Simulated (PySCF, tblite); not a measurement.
# C5H9NP2S, a cluster of ions as drawn: infrared bands, interaction energy, NMR shifts and electronic excitations, part 4 of 4

tblite 0.8.0 and PySCF 2.14.0. Atoms count from 0, parts from 1. The steps go on from the part before.

## 8. Interaction energy: minimum 2 of the search, PBE0-D3(BJ)/def2-SVP

Job settings and geometry (Å):

```
{"job": {"kind": "inter", "xc": "PBE0", "basis": "def2-SVP", "disp": "d3bj"}, "charge": 0, "multiplicity": 1, "parts": [{"atoms": "0-14", "charge": 1, "multiplicity": 1}, {"atoms": "15-17", "charge": -1, "multiplicity": 1}]}
C     -2.767481    -1.166224     1.411486
C     -1.820592    -0.548152     1.000787
P     -0.418770     0.316574     0.359881
C     -0.603240     1.919690    -0.461865
C      1.289962    -0.325283     0.547021
P      1.980716    -0.595243    -1.163496
H     -3.601177    -1.694519     1.774673
H     -0.609126    -0.382532    -0.914139
H     -1.627186     1.972712    -0.835947
H      0.080872     1.921712    -1.312023
H     -0.404413     2.754858     0.207501
H      1.263060    -1.245756     1.138095
H      1.888735     0.414194     1.087360
H      1.505656    -1.894149    -1.306280
H      3.222195    -1.033328    -0.711321
S     -0.310560     1.576526     4.697391
C     -0.309504     1.277302     3.167627
N     -0.284244     1.104515     1.991405
```

Level: PBE0-D3(BJ)/def2-SVP interaction energy, counterpoise and uncorrected, gas phase.

Output:

```text
part 1, own basis, geometry of the cluster
coarse grid: 13176 points
cycle   1  E = -839.2416419121  dE =  8.342e-01  |g| = 4.253e-01  |ddm| = 3.957e+00
cycle   2  E = -839.2082454777  dE =  3.340e-02  |g| = 5.441e-01  |ddm| = 1.284e+00
cycle   3  E = -839.2856795233  dE = -7.743e-02  |g| = 1.846e-01  |ddm| = 7.301e-01
cycle   4  E = -839.2942255286  dE = -8.546e-03  |g| = 3.664e-02  |ddm| = 1.635e-01
cycle   5  E = -839.2945566158  dE = -3.311e-04  |g| = 6.666e-03  |ddm| = 3.542e-02
cycle   6  E = -839.2945666346  dE = -1.002e-05  |g| = 2.958e-03  |ddm| = 9.340e-03
cycle   7  E = -839.2945690698  dE = -2.435e-06  |g| = 3.954e-04  |ddm| = 3.463e-03
final grid: 117032 points
cycle   8  E = -839.3935884200  dE = -2.544e-05  |g| = 6.997e-03  |ddm| = 3.473e-02
cycle   9  E = -839.3935849347  dE =  3.485e-06  |g| = 7.920e-03  |ddm| = 1.476e-02
cycle  10  E = -839.3936010837  dE = -1.615e-05  |g| = 1.378e-03  |ddm| = 8.155e-03
cycle  11  E = -839.3936015633  dE = -4.796e-07  |g| = 3.172e-04  |ddm| = 1.309e-03
cycle  12  E = -839.3936015860  dE = -2.269e-08  |g| = 1.270e-04  |ddm| = 4.058e-04
cycle  13  E = -839.3936015907  dE = -4.633e-09  |g| = 1.966e-05  |ddm| = 1.445e-04
cycle  14  E = -839.3936015907  dE = -9.641e-11  |g| = 7.441e-06  |ddm| = 3.285e-05
converged SCF energy = -839.3936015907

part 2, own basis, geometry of the cluster
coarse grid: 3776 points
cycle   1  E = -490.5527758208  dE =  3.237e-01  |g| = 4.268e-01  |ddm| = 2.358e+00
cycle   2  E = -490.4364803025  dE =  1.163e-01  |g| = 8.216e-01  |ddm| = 1.139e+00
cycle   3  E = -490.5941689867  dE = -1.577e-01  |g| = 1.428e-01  |ddm| = 7.745e-01
cycle   4  E = -490.5996816901  dE = -5.513e-03  |g| = 1.005e-02  |ddm| = 1.693e-01
cycle   5  E = -490.5997053242  dE = -2.363e-05  |g| = 1.769e-03  |ddm| = 1.222e-02
cycle   6  E = -490.5997059851  dE = -6.609e-07  |g| = 6.666e-04  |ddm| = 2.984e-03
final grid: 33952 points
cycle   7  E = -490.6452143403  dE = -1.821e-06  |g| = 4.844e-03  |ddm| = 1.468e-02
cycle   8  E = -490.6451965818  dE =  1.776e-05  |g| = 9.287e-03  |ddm| = 1.524e-02
cycle   9  E = -490.6452200335  dE = -2.345e-05  |g| = 1.854e-03  |ddm| = 1.063e-02
cycle  10  E = -490.6452207617  dE = -7.281e-07  |g| = 2.469e-04  |ddm| = 1.374e-03
cycle  11  E = -490.6452207814  dE = -1.970e-08  |g| = 2.820e-05  |ddm| = 3.850e-04
cycle  12  E = -490.6452207816  dE = -2.235e-10  |g| = 3.180e-06  |ddm| = 3.409e-05
converged SCF energy = -490.6452207816

part 1, own basis, relaxed alone: E = -839.4362333644 (as before)

part 2, own basis, relaxed alone: E = -490.6510184586 (as before)

cluster
final grid: 150984 points
cycle   1  E = -1330.2173602778  dE = -1.820e-01  |g| = 3.167e-01  |ddm| = 2.197e+00
cycle   2  E = -1330.1593059605  dE =  5.805e-02  |g| = 6.034e-01  |ddm| = 1.104e+00
cycle   3  E = -1330.2481073604  dE = -8.880e-02  |g| = 1.273e-01  |ddm| = 5.947e-01
cycle   4  E = -1330.2514795045  dE = -3.372e-03  |g| = 4.454e-02  |ddm| = 1.632e-01
cycle   5  E = -1330.2519034814  dE = -4.240e-04  |g| = 2.100e-02  |ddm| = 5.981e-02
cycle   6  E = -1330.2520201241  dE = -1.166e-04  |g| = 4.506e-03  |ddm| = 2.390e-02
cycle   7  E = -1330.2520250993  dE = -4.975e-06  |g| = 2.039e-03  |ddm| = 7.718e-03
cycle   8  E = -1330.2520261460  dE = -1.047e-06  |g| = 4.770e-04  |ddm| = 2.512e-03
cycle   9  E = -1330.2520262194  dE = -7.336e-08  |g| = 8.864e-05  |ddm| = 7.663e-04
cycle  10  E = -1330.2520262214  dE = -1.974e-09  |g| = 3.344e-05  |ddm| = 1.439e-04
cycle  11  E = -1330.2520262216  dE = -2.378e-10  |g| = 1.779e-05  |ddm| = 5.330e-05
converged SCF energy = -1330.2520262216

part 1 in the basis of the cluster
final grid: 150984 points
cycle   1  E = -839.3961012300  dE = -2.506e-03  |g| = 4.882e-03  |ddm| = 8.817e-01
cycle   2  E = -839.3961033968  dE = -2.167e-06  |g| = 4.726e-03  |ddm| = 4.192e-02
cycle   3  E = -839.3961076104  dE = -4.214e-06  |g| = 2.934e-03  |ddm| = 7.850e-03
cycle   4  E = -839.3961097034  dE = -2.093e-06  |g| = 8.895e-04  |ddm| = 2.843e-03
cycle   5  E = -839.3961099060  dE = -2.026e-07  |g| = 1.465e-04  |ddm| = 1.070e-03
cycle   6  E = -839.3961099119  dE = -5.839e-09  |g| = 3.940e-05  |ddm| = 2.093e-04
cycle   7  E = -839.3961099123  dE = -4.309e-10  |g| = 8.978e-06  |ddm| = 5.945e-05
converged SCF energy = -839.3961099123

part 2 in the basis of the cluster
final grid: 150984 points
cycle   1  E = -490.6549806542  dE = -9.760e-03  |g| = 3.064e-02  |ddm| = 6.874e-01
cycle   2  E = -490.6546395347  dE =  3.411e-04  |g| = 5.138e-02  |ddm| = 8.625e-02
cycle   3  E = -490.6552712251  dE = -6.317e-04  |g| = 1.353e-02  |ddm| = 5.668e-02
cycle   4  E = -490.6553122897  dE = -4.106e-05  |g| = 4.113e-03  |ddm| = 1.289e-02
cycle   5  E = -490.6553166716  dE = -4.382e-06  |g| = 1.091e-03  |ddm| = 5.568e-03
cycle   6  E = -490.6553170321  dE = -3.604e-07  |g| = 4.040e-05  |ddm| = 1.898e-03
cycle   7  E = -490.6553170326  dE = -5.000e-10  |g| = 1.208e-05  |ddm| = 1.129e-04
converged SCF energy = -490.6553170326

Interaction energy (kcal/mol)
  counterpoise     -129.401
  uncorrected      -137.314
  dispersion part    -3.523
  deformation        30.511
  binding           -98.889

Decomposition of the uncorrected value (kcal/mol)
  electrostatic    -212.651
  Pauli             214.794
  orbital          -135.934
  dispersion         -3.523

Charge of each part in the cluster: 0.632 -0.632
```

It took 91 s on 1 thread of Intel Xeon Platinum 8488C, shared host; peak memory 0.6 GiB.

Counterpoise interaction energy: -129.4 kcal/mol.

At this geometry P2 and N17 of different parts are bonded (1.82 Å), so this energy is mostly that of cutting a chemical bond between strained fragments, not an intermolecular interaction.

## 9. Comparing the runs

Energies in kcal/mol, with wall time:

```
                                          run  counterpoise  BSSE  electrostatic  Pauli  orbital  dispersion     time
                         PBE0-D3(BJ)/def2-SVP        -135.4  7.62         -213.1  207.4   -133.8       -3.55  1.7 min
minimum 2 of the search, PBE0-D3(BJ)/def2-SVP        -129.4  7.91         -212.7  214.8   -135.9       -3.52     91 s
```

## 10. Comparing the runs: NMR shifts

Shifts (ppm) of some atoms, chosen among heavy atoms and hydrogens apart, with basis size and wall time:

```
                               run    C16     C1    C0    C4    C3    H7   H13  functions     time
                     PBE0/pcSseg-1  137.2  102.3  85.6  32.4  29.4  6.51  3.55        219  1.8 min
WP04/pcSseg-1 in dimethylsulfoxide  134.7   97.5  78.5  35.2  30.3  5.83  3.16        219  2.4 min
```

## 11. Outcome

What follows sums up all 4 parts.

| quantity | value |
| --- | --- |
| binding energy (GFN2-xTB) | -129.8 kcal/mol (rough: tight binding is poor for bare ions) |
| strongest single infrared mode (GFN2-xTB) | 2156 cm⁻¹ |
| interaction energy, counterpoise (PBE0-D3(BJ)/def2-SVP) | -135.4 kcal/mol |
| superposition error | 7.62 kcal/mol |
| binding energy (with deformation) | -100.3 kcal/mol |
| ΔG of binding, 298 K, 1 atm (xTB thermal terms) | -87.9 kcal/mol |
| ¹³C shifts against TMS (PBE0/pcSseg-1) | 137.2, 102.3, 85.6, 32.4, 29.4 ppm |
| ¹H shifts against TMS (PBE0/pcSseg-1) | 6.51, 3.55, 3.21, 2.99, 2.65, 2.12, 2.07, 1.83, 1.62 ppm |
| ³¹P shifts against H3PO4 (PBE0/pcSseg-1) | -169.2, -191.8 ppm |
| ³³S shifts against CS2 (PBE0/pcSseg-1) | -261 ppm |
| ¹⁵N shifts against NH3 (PBE0/pcSseg-1) | 178.0 ppm |
| largest proton shift on binding | H6, -1.99 ppm |
| lowest singlet (CAM-B3LYP/def2-SVP) | 5.15 eV (241 nm), f = 0.000 |
| brightest single state of those computed | state 6, 6.73 eV, f = 0.096 |
| lowest triplet | 4.56 eV |
| range of the interaction energy over the runs of this table | -135.4 to -129.4 kcal/mol |
| range of the shift of C0 | 78.5 to 85.6 ppm |

New bonds formed on relaxing, so the results belong to the rearranged structure. In the structure that the search hands on, at its xTB geometry, the leading contact, judged by the atoms' radii, is P2···N17 (bond, 1.81 Å). No mode is imaginary at GFN2-xTB; the softest lies at 19 cm⁻¹. At this geometry P2 and N17 of different parts are bonded (1.81 Å), so this energy is mostly that of cutting a chemical bond between strained fragments, not an intermolecular interaction. The parts are strongly deformed in the cluster, so the interaction energy holds bonds cut by the partition and is not to be read as the attraction of intact molecules. With harmonic xTB thermal terms the free energy of binding in the gas phase is about -87.9 kcal/mol; soft modes make that rough. The geometry is that of tight binding, not a minimum at this level, so the binding values are rough. On binding (GIAO PBE0/pcSseg-1 NMR shielding, non-relativistic, gas phase), H6 moves most among the protons, 1.99 ppm upfield. The first singlet state (HOMO→LUMO+1 0.35, HOMO→LUMO+2 0.15) lies at 5.15 eV and is dark; of the 6 states computed, the strongest absorption comes from state 6 at 6.73 eV (the last computed, so partners may be missing). The lowest triplet lies 0.60 eV below the lowest singlet (triplets in Tamm-Dancoff, singlets in full TDDFT). The basis of CAM-B3LYP/def2-SVP has no diffuse functions, so Rydberg states are missing and the high states are unreliable. The interaction energy runs from -135.4 (PBE0-D3(BJ)/def2-SVP) to -129.4 kcal/mol (minimum 2 of the search, PBE0-D3(BJ)/def2-SVP).
